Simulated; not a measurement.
**HgIr: one run, from forces to fields**

Method: DFT, PBE0, no spin polarisation, plane waves, PAW.

## 1. The system as given

The structure is orthorhombic, space group Pnma (No. 62). The conventional cell has a = 6.954 Å, b = 5.805 Å, c = 3.703 Å, α = 90.00°, β = 90.00°, γ = 90.00°. Around Hg (site symmetry m) lie 2 Ir at 2.14 to 2.17 Å. Ir (site symmetry m) has 2 Hg at 2.14 to 2.17 Å as nearest neighbours.

Structure file:

```
Hg Ir
1.0
     6.95357    0.00000    0.00000
     0.00000    5.80521    0.00000
     0.00000    0.00000    3.70333
Hg Ir
4 4
Direct
  0.11360 0.25000 0.24560
  0.38640 0.75000 0.74560
  0.61360 0.25000 0.25440
  0.88640 0.75000 0.75440
  0.35920 0.25000 0.59550
  0.14080 0.75000 0.09550
  0.85920 0.25000 0.90450
  0.64080 0.75000 0.40450
```

## 2. The run

input.yaml reads:

```yaml
crystal:
  lattice:
    - [6.95356871, 0.0, 0.0]
    - [0.0, 5.80520781, 0.0]
    - [0.0, 0.0, 3.70333351]
  atoms:
    - { symbol: Hg, position: [0.1136, 0.25, 0.2456] }
    - { symbol: Hg, position: [0.3864, 0.75, 0.7456] }
    - { symbol: Hg, position: [0.6136, 0.25, 0.2544] }
    - { symbol: Hg, position: [0.8864, 0.75, 0.7544] }
    - { symbol: Ir, position: [0.3592, 0.25, 0.5955] }
    - { symbol: Ir, position: [0.1408, 0.75, 0.0955] }
    - { symbol: Ir, position: [0.8592, 0.25, 0.9045] }
    - { symbol: Ir, position: [0.6408, 0.75, 0.4045] }
  symmetry: { tolerance: 0.0003 }
kpoints:
  mp_grid: { grid: [2, 2, 4], shift: [0, 0, 0] }
magnetization:
  spin_polarized: false
scf:
  occupations: { method: fermi_dirac }
hamiltonian:
  pseudopotentials: { kind: paw }
  xc: pbe0
basis:
  ecutwfc: 420
  fft_grid_basis: typed
output:
  forces: true
  stress: true
  eigenvalues: true
  bader: true
  populations: true
  elf: true
  write_potential: true
  volumetric_format: npy
  dos:
    e_range: [-12, 8]
    de: 0.05
    projected: { site_lists: { Hg: [Hg], Ir: [Ir] } }
    method: { smearing: { sigma: 0.1, scheme: gaussian } }
```

What time and memory should one allow on 2 threads of an x86-64 CPU, shared host?

About 5.3 min, with a peak of 2.2 GiB.
